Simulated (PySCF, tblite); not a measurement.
# C3H8N2SeSi2: geometry, infrared bands and NMR shifts

Wanted: the infrared bands and NMR shifts of C3H8N2SeSi2 (`[SiH3]c1cn([SiH2][SeH])cn1`), by calculation.

Programs: tblite 0.8.0 and PySCF 2.14.0, with density-fitted response routines of our own. Each step states its level of theory. These are calculated values for one molecule in the gas phase, unless marked as measured. Atoms are numbered from 0 throughout.

**1. The molecule as given**

16 atoms, charge 0, multiplicity 1; geometry from: force field or distance geometry start.

Bonds of the start (Å): Si0–C1 1.83, C1–C2 1.39, C2–N3 1.33, N3–Si4 1.79, Si4–Se5 2.29, N3–C6 1.34, C6–N7 1.34, N7–C1 1.34, Si0–H8 1.47, Si0–H9 1.47, Si0–H10 1.47, C2–H11 1.08, Si4–H12 1.47, Si4–H13 1.47, Se5–H14 1.54, C6–H15 1.08.

**2. Relaxing the molecule with GFN2-xTB**

The job: settings as JSON, then the geometry in Å.

```
{"job": {"kind": "relax", "xc": "GFN2-xTB", "basis": "xTB"}, "charge": 0, "multiplicity": 1}
Si    -2.773300     1.309000     0.041500
C     -1.380500     0.141500    -0.130400
C     -0.095700     0.324700     0.374600
N      0.636400    -0.715100    -0.015000
Si     2.388800    -0.956500     0.281100
Se     3.554000     0.130100    -1.356900
C     -0.176200    -1.504700    -0.739500
N     -1.421600    -1.004400    -0.825300
H     -4.044100     0.563400     0.011500
H     -2.673900     2.034600     1.321800
H     -2.749500     2.269000    -1.073200
H      0.251200     1.171500     0.944400
H      2.747800    -0.401500     1.597400
H      2.713400    -2.390400     0.234500
H      2.882200     1.465200    -0.966000
H      0.133500    -2.427500    -1.198500
```

Started as:

```bash
OMP_NUM_THREADS=1 python probes_run.py task.json out
```

The driver reads the jobs from task.json and runs them one after another.

The program printed:

```text
step      E/eV     max force
  0    -626.45357    2.589
  1    -626.66267    1.141
  2    -626.70363    0.623
  3    -626.72855    0.244
  4    -626.73282    0.202
  5    -626.73968    0.188
  6    -626.74635    0.243
  7    -626.75207    0.182
  8    -626.75659    0.158
  9    -626.76000    0.161
 10    -626.76249    0.150
 11    -626.76423    0.109
 12    -626.76532    0.076
 13    -626.76615    0.069
 14    -626.76722    0.105
 15    -626.76871    0.136
 16    -626.77016    0.109
 17    -626.77107    0.057
 18    -626.77159    0.065
 19    -626.77212    0.056
 20    -626.77286    0.085
 21    -626.77372    0.093
 22    -626.77452    0.067
 23    -626.77512    0.066
 24    -626.77561    0.065
 25    -626.77608    0.079
 26    -626.77648    0.070
 27    -626.77681    0.049
 28    -626.77712    0.043
 29    -626.77747    0.047
 30    -626.77786    0.054
 31    -626.77823    0.057
 32    -626.77859    0.063
 33    -626.77900    0.057
 34    -626.77950    0.055
 35    -626.78006    0.068
 36    -626.78059    0.074
 37    -626.78102    0.057
 38    -626.78134    0.053
 39    -626.78158    0.049
 40    -626.78179    0.047
 41    -626.78200    0.053
 42    -626.78226    0.047
 43    -626.78255    0.066
 44    -626.78279    0.058
 45    -626.78294    0.031
 46    -626.78304    0.035
 47    -626.78314    0.035
 48    -626.78326    0.042
 49    -626.78352    0.038
 50    -626.78363    0.025
 51    -626.78377    0.037
 52    -626.78389    0.044
 53    -626.78406    0.044
 54    -626.78427    0.039
 55    -626.78456    0.043
 56    -626.78492    0.057
 57    -626.78534    0.068
 58    -626.78577    0.059
 59    -626.78609    0.035
 60    -626.78624    0.033
 61    -626.78616    0.063
 62    -626.78641    0.037
 63    -626.78652    0.034
 64    -626.78710    0.041
 65    -626.78740    0.053
 66    -626.78763    0.049
 67    -626.78777    0.035
 68    -626.78793    0.032
 69    -626.78802    0.029
 70    -626.78827    0.047
 71    -626.78859    0.069
 72    -626.78914    0.087
 73    -626.78981    0.081
 74    -626.79012    0.138
 75    -626.79046    0.052
 76    -626.79098    0.030
 77    -626.79113    0.043
 78    -626.79135    0.050
 79    -626.79156    0.050
 80    -626.79202    0.066
 81    -626.79260    0.066
 82    -626.79286    0.084
 83    -626.79312    0.063
 84    -626.79341    0.031
 85    -626.79358    0.029
 86    -626.79383    0.052
 87    -626.79397    0.051
 88    -626.79415    0.038
 89    -626.79444    0.030
 90    -626.79504    0.038
 91    -626.79590    0.054
 92    -626.79631    0.064
 93    -626.79543    0.189
 94    -626.79692    0.043
 95    -626.79713    0.042
 96    -626.79717    0.133
 97    -626.79780    0.034
 98    -626.79807    0.035
 99    -626.79907    0.072
100    -626.79933    0.030
101    -626.79943    0.020
102    -626.79951    0.022
103    -626.79954    0.022
104    -626.79960    0.020
105    -626.79965    0.021
106    -626.79970    0.016
107    -626.79973    0.011
108    -626.79976    0.011
109    -626.79978    0.013
110    -626.79982    0.019
111    -626.79988    0.024
112    -626.79995    0.023
113    -626.80002    0.018
114    -626.80006    0.014
115    -626.80009    0.012
116    -626.80010    0.013
117    -626.80013    0.017
118    -626.80020    0.027
119    -626.80034    0.039
120    -626.80055    0.044
121    -626.80079    0.036
122    -626.80097    0.026
123    -626.80107    0.043
124    -626.80119    0.027
125    -626.80131    0.024
126    -626.80148    0.020
127    -626.80161    0.026
128    -626.80180    0.037
129    -626.80200    0.041
130    -626.80225    0.037
131    -626.80252    0.040
132    -626.80283    0.050
133    -626.80319    0.051
134    -626.80353    0.060
135    -626.80403    0.055
136    -626.80450    0.037
137    -626.80484    0.030
138    -626.80515    0.041
139    -626.80565    0.071
140    -626.80626    0.075
141    -626.80671    0.072
142    -626.80650    0.071
143    -626.80714    0.031
144    -626.80726    0.033
145    -626.80744    0.025
146    -626.80766    0.030
147    -626.80778    0.027
148    -626.80790    0.028
149    -626.80797    0.017
150    -626.80803    0.017
151    -626.80808    0.021
152    -626.80811    0.013
153    -626.80815    0.010
154    -626.80817    0.012
155    -626.80821    0.015
156    -626.80826    0.016
157    -626.80830    0.010
158    -626.80833    0.011
159    -626.80836    0.014
160    -626.80840    0.013
161    -626.80845    0.014
162    -626.80850    0.012
163    -626.80855    0.013
164    -626.80859    0.015
165    -626.80864    0.017
166    -626.80871    0.016
167    -626.80877    0.014
168    -626.80881    0.017
169    -626.80884    0.016
170    -626.80888    0.021
171    -626.80896    0.021
172    -626.80923    0.021
173    -626.80934    0.025
174    -626.80942    0.017
175    -626.80948    0.016
176    -626.80951    0.018
177    -626.80956    0.022
178    -626.80961    0.021
179    -626.80969    0.028
180    -626.80981    0.029
181    -626.80996    0.028
182    -626.81010    0.027
183    -626.81025    0.026
184    -626.81034    0.027
185    -626.81045    0.026
186    -626.81055    0.030
187    -626.81066    0.019
188    -626.81073    0.022
189    -626.81076    0.012
190    -626.81077    0.008
```

Along the way: (not every step is listed)

```csv
step,energy from step 0 (eV),largest force (eV/Å)
0,0.0000,2.5887
1,-0.2091,1.1413
2,-0.2501,0.6233
3,-0.2750,0.2436
4,-0.2792,0.2016
5,-0.2861,0.1885
6,-0.2928,0.2428
7,-0.2985,0.1819
8,-0.3030,0.1581
25,-0.3225,0.0787
42,-0.3287,0.0470
59,-0.3325,0.0353
76,-0.3374,0.0299
93,-0.3419,0.1890
110,-0.3462,0.0193
127,-0.3480,0.0262
144,-0.3537,0.0331
161,-0.3549,0.0144
178,-0.3560,0.0214
185,-0.3569,0.0265
186,-0.3570,0.0301
187,-0.3571,0.0191
188,-0.3572,0.0220
189,-0.3572,0.0120
190,-0.3572,0.0084
```

Distances of close pairs at the start and the end, largest changes first:

| bond | before (Å) | after (Å) | change (Å) |
| --- | --- | --- | --- |
| Se5–H14 | 1.545 | 1.437 | -0.108 |
| C6–N7 | 1.345 | 1.288 | -0.057 |
| N3–Si4 | 1.794 | 1.743 | -0.050 |
| C2–N3 | 1.330 | 1.376 | +0.045 |
| Si0–C1 | 1.826 | 1.871 | +0.045 |
| C1–N7 | 1.341 | 1.378 | +0.038 |
| C1–C2 | 1.393 | 1.363 | -0.030 |
| N3–C6 | 1.345 | 1.370 | +0.025 |

The final coordinates are the input of the step that follows.

**3. Vibrational analysis with GFN2-xTB**

The job: settings as JSON, then the geometry in Å.

```
{"job": {"kind": "ir", "xc": "GFN2-xTB", "basis": "xTB"}, "charge": 0, "multiplicity": 1}
Si    -2.786650     1.355212    -0.031897
C     -1.302937     0.219468    -0.128074
C     -0.001690     0.427395     0.218553
N      0.701611    -0.720238    -0.064892
Si     2.385895    -1.062260     0.228337
Se     3.575051     0.851533    -0.091347
C     -0.238197    -1.577847    -0.571848
N     -1.417098    -1.061029    -0.625353
H     -3.875184     0.680916     0.673892
H     -2.360276     2.550594     0.705001
H     -3.209372     1.730096    -1.383188
H      0.482191     1.285136     0.641898
H      2.580192    -1.455783     1.618857
H      2.752628    -2.084004    -0.745853
H      2.688491     1.439902    -1.057570
H      0.017745    -2.570147    -0.884590
```

The program printed:

```text
mode    cm-1     km/mol
  1      24.5      6.13
  2      50.9      0.36
  3      55.2      1.34
  4      95.8      5.30
  5     110.9     12.95
  6     143.9      4.74
  7     199.2      0.74
  8     245.8      1.56
  9     363.2     21.44
 10     416.3     18.66
 11     468.3     60.45
 12     527.6     52.61
 13     547.5     61.39
 14     560.6     29.43
 15     563.5    123.87
 16     599.3     21.32
 17     607.4     43.18
 18     654.4      2.64
 19     712.4    582.22
 20     750.8    272.87
 21     770.7     54.01
 22     772.4    153.96
 23     784.6    168.62
 24     788.6    432.12
 25     810.0      0.29
 26     961.3     21.28
 27     990.0      4.82
 28    1084.8    135.47
 29    1155.7     12.02
 30    1240.6     18.43
 31    1249.9     45.17
 32    1343.4    235.51
 33    1498.7    224.19
 34    1533.3     10.84
 35    2076.3    332.67
 36    2230.6    290.84
 37    2253.2    295.28
 38    2276.1    277.63
 39    2299.4    277.18
 40    2305.6    179.25
 41    3156.2     20.55
 42    3167.5     24.93
```

The strongest bands and the atoms that carry them (share of the mass-weighted mode):

```
cm⁻¹  km/mol                         atoms
 712   582.2  H12 42 %, H13 36 %, H14 10 %
 751   272.9            H13 47 %, H12 43 %
 789   432.1    H9 36 %, H10 31 %, H8 21 %
2076   332.7                      H14 99 %
2231   290.8                       H9 96 %
2253   295.3                      H10 96 %
2276   277.6                       H8 96 %
2299   277.2            H13 81 %, H12 15 %
```

**4. Shielding tensors: PBE0/pcSseg-1**

The job, as its differences from that of step 3:

```diff
@@ -1,2 +1,2 @@
-{"job": {"kind": "ir", "xc": "GFN2-xTB", "basis": "xTB"}, "charge": 0, "multiplicity": 1}
+{"job": {"kind": "nmr", "xc": "PBE0", "basis": "pcSseg-1"}, "charge": 0, "multiplicity": 1}
 Si    -2.786650     1.355212    -0.031897
```

With the program's defaults for keys left out, this is: GIAO PBE0/pcSseg-1 NMR shielding, non-relativistic, gas phase.

The program printed:

```text
coarse grid: 65712 points
cycle   1  E = -3208.0541981196  dE =  2.352e-01  |g| = 7.600e-01  |ddm| = 3.947e+00
cycle   2  E = -3207.9856617519  dE =  6.854e-02  |g| = 7.656e-01  |ddm| = 1.205e+00
cycle   3  E = -3208.0805366868  dE = -9.487e-02  |g| = 3.698e-01  |ddm| = 1.013e+00
cycle   4  E = -3208.1106094999  dE = -3.007e-02  |g| = 6.706e-02  |ddm| = 3.136e-01
cycle   5  E = -3208.1113131038  dE = -7.036e-04  |g| = 2.513e-02  |ddm| = 6.779e-02
cycle   6  E = -3208.1114479996  dE = -1.349e-04  |g| = 5.684e-03  |ddm| = 2.362e-02
cycle   7  E = -3208.1114546663  dE = -6.667e-06  |g| = 1.773e-03  |ddm| = 6.435e-03
final grid: 135512 points
cycle   8  E = -3208.1114689352  dE =  6.620e-07  |g| = 2.433e-03  |ddm| = 4.189e-03
cycle   9  E = -3208.1114670827  dE =  1.852e-06  |g| = 3.651e-03  |ddm| = 5.415e-03
cycle  10  E = -3208.1114703922  dE = -3.309e-06  |g| = 2.934e-04  |ddm| = 3.302e-03
cycle  11  E = -3208.1114704139  dE = -2.170e-08  |g| = 2.687e-05  |ddm| = 3.050e-04
cycle  12  E = -3208.1114704140  dE = -1.342e-10  |g| = 8.530e-06  |ddm| = 3.175e-05
converged SCF energy = -3208.1114704140

GIAO shielding tensors (ppm)
atom      isotropic    diamagn.    paramagn.     s11        s22        s33       span
  0 Si     433.778     880.610    -446.832    414.979    424.103    462.251     47.271
  1 C       46.404     260.008    -213.604    -28.911     33.346    134.777    163.688
  2 C       51.625     256.137    -204.512    -44.554     65.659    133.769    178.323
  3 N       82.140     334.684    -252.544    -12.491     73.444    185.467    197.958
  4 Si     371.439     879.858    -508.419    324.566    384.385    405.367     80.801
  5 Se    2239.471    3002.408    -762.937   1932.786   2131.364   2654.263    721.478
  6 C       41.505     252.285    -210.780    -39.133     59.054    104.595    143.728
  7 N      -57.596     332.319    -389.915   -282.964   -125.412    235.588    518.551
  8 H       27.152      28.393      -1.241     23.629     25.374     32.454      8.825
  9 H       27.331      29.252      -1.921     23.288     26.983     31.724      8.437
 10 H       27.189      28.549      -1.360     24.086     25.062     32.419      8.333
 11 H       24.263      35.561     -11.298     19.655     22.523     30.611     10.955
 12 H       25.831      28.168      -2.337     21.920     23.777     31.795      9.874
 13 H       25.672      28.362      -2.690     20.454     24.768     31.794     11.340
 14 H       31.177      32.370      -1.193     20.868     26.783     45.881     25.013
 15 H       24.208      31.089      -6.881     19.836     24.900     27.888      8.052
```

Wall time 48 s (1 thread of Arm Neoverse V2, shared host); peak memory 1.1 GiB.

Shifts follow as δ = σ(reference) − σ, with reference shieldings (ppm) from runs at the same level and on the same kind of geometry: 1H TMS 31.72, 13C TMS 186.9, 29Si TMS 349.2, 15N NH3 267.7, 77Se Me2Se 1758. The references are single molecules in the gas phase, so shifts against H2O, NH3, PH3, H3PO4 or CFCl3 are not on the usual liquid scales and can be off by tens of ppm. Atoms listed in one row are averaged.

```csv
atoms,environment,σ (ppm),δ (ppm)
C6,aromatic CH between two ring heteroatoms,41.5,145.4
C1,substituted aromatic carbon next to a ring nitrogen,46.4,140.5
C2,aromatic CH next to a ring nitrogen,51.6,135.3
H15,hydrogen on an aromatic CH between two ring heteroatoms,24.21,7.51
H11,hydrogen on an aromatic CH next to a ring nitrogen,24.26,7.45
"H12, H13","hydrogen on a silicon bonded to N, Se",25.75,5.97
"H8, H9, H10",hydrogen on a silicon bonded to C,27.22,4.49
H14,hydrogen on a selenium bonded to Si,31.18,0.54
Si4,"silicon bonded to N, Se, 2 H",371.4,-22.3
Si0,"silicon bonded to C, 3 H",433.8,-84.6
N7,pyridine-type nitrogen of an azole,-57.6,325.3
N3,pyrrole-type ring nitrogen,82.1,185.6
Se5,"selenium bonded to Si, H",2239,-481
```

Charges from the same density, by scheme (e):

| atoms | Mulliken | IAO | Hirshfeld | ESP fit |
| --- | --- | --- | --- | --- |
| Si0 | 0.57 | 0.62 | 0.31 | 0.24 |
| C1 | -0.24 | -0.22 | -0.09 | 0.27 |
| C2 | 0.13 | -0.12 | -0.04 | -0.22 |
| N3 | -0.70 | -0.37 | -0.11 | -0.29 |
| Si4 | 0.80 | 0.78 | 0.36 | 0.45 |
| Se5 | -0.42 | -0.22 | -0.07 | -0.26 |
| C6 | 0.31 | 0.04 | 0.04 | 0.35 |
| N7 | -0.40 | -0.32 | -0.20 | -0.62 |

Mayer bond orders: Si0–C1 0.89, C1–C2 1.56, C2–N3 1.10, N3–Si4 0.82, Si4–Se5 0.98, N3–C6 1.11, C6–N7 1.69, N7–C1 1.25.

Ring of atoms C1, C2, N3, C6, N7: NICS(0) -11.1, NICS(1) -11.1, NICS(1)zz -29.1 ppm (means of both faces).

**5. Outcome**

| quantity | value |
| --- | --- |
| strongest single infrared mode (GFN2-xTB) | 712 cm⁻¹, 582 km/mol |
| zero-point energy (GFN2-xTB) | 60.7 kcal/mol |
| 13C shifts against TMS (PBE0/pcSseg-1) | 145.4, 140.5, 135.3 ppm |
| 1H shifts against TMS (PBE0/pcSseg-1, means over atoms taken as alike) | 7.51, 7.45, 5.97, 4.49, 0.54 ppm |
| 29Si shifts against TMS (PBE0/pcSseg-1) | -22.3, -84.6 ppm |
| 15N shifts against NH3 (PBE0/pcSseg-1) | 325.3, 185.6 ppm |
| 77Se shifts against Me2Se (PBE0/pcSseg-1) | -481 ppm |

**Reading.** Over 190 steps the energy fell by 0.357 eV; of the close pairs, Se5–H14 changed most, 1.545 to 1.437 Å. No mode is imaginary among the 42: a minimum at this level. The strongest single mode, at 712 cm⁻¹, moves mainly H12 and H13. Unscaled tight-binding wavenumbers are off by several per cent, some by more. Its intensities can rank the bands wrongly. At PBE0/pcSseg-1: The largest span, 721 ppm, is at Se5, where the paramagnetic term is -763 ppm. NICS(1)zz of -29 ppm above the planar ring from C1 marks a diatropic (aromatic) ring current. Spin-orbit coupling is left out, which matters for shieldings and couplings at and beside the heavy atoms.
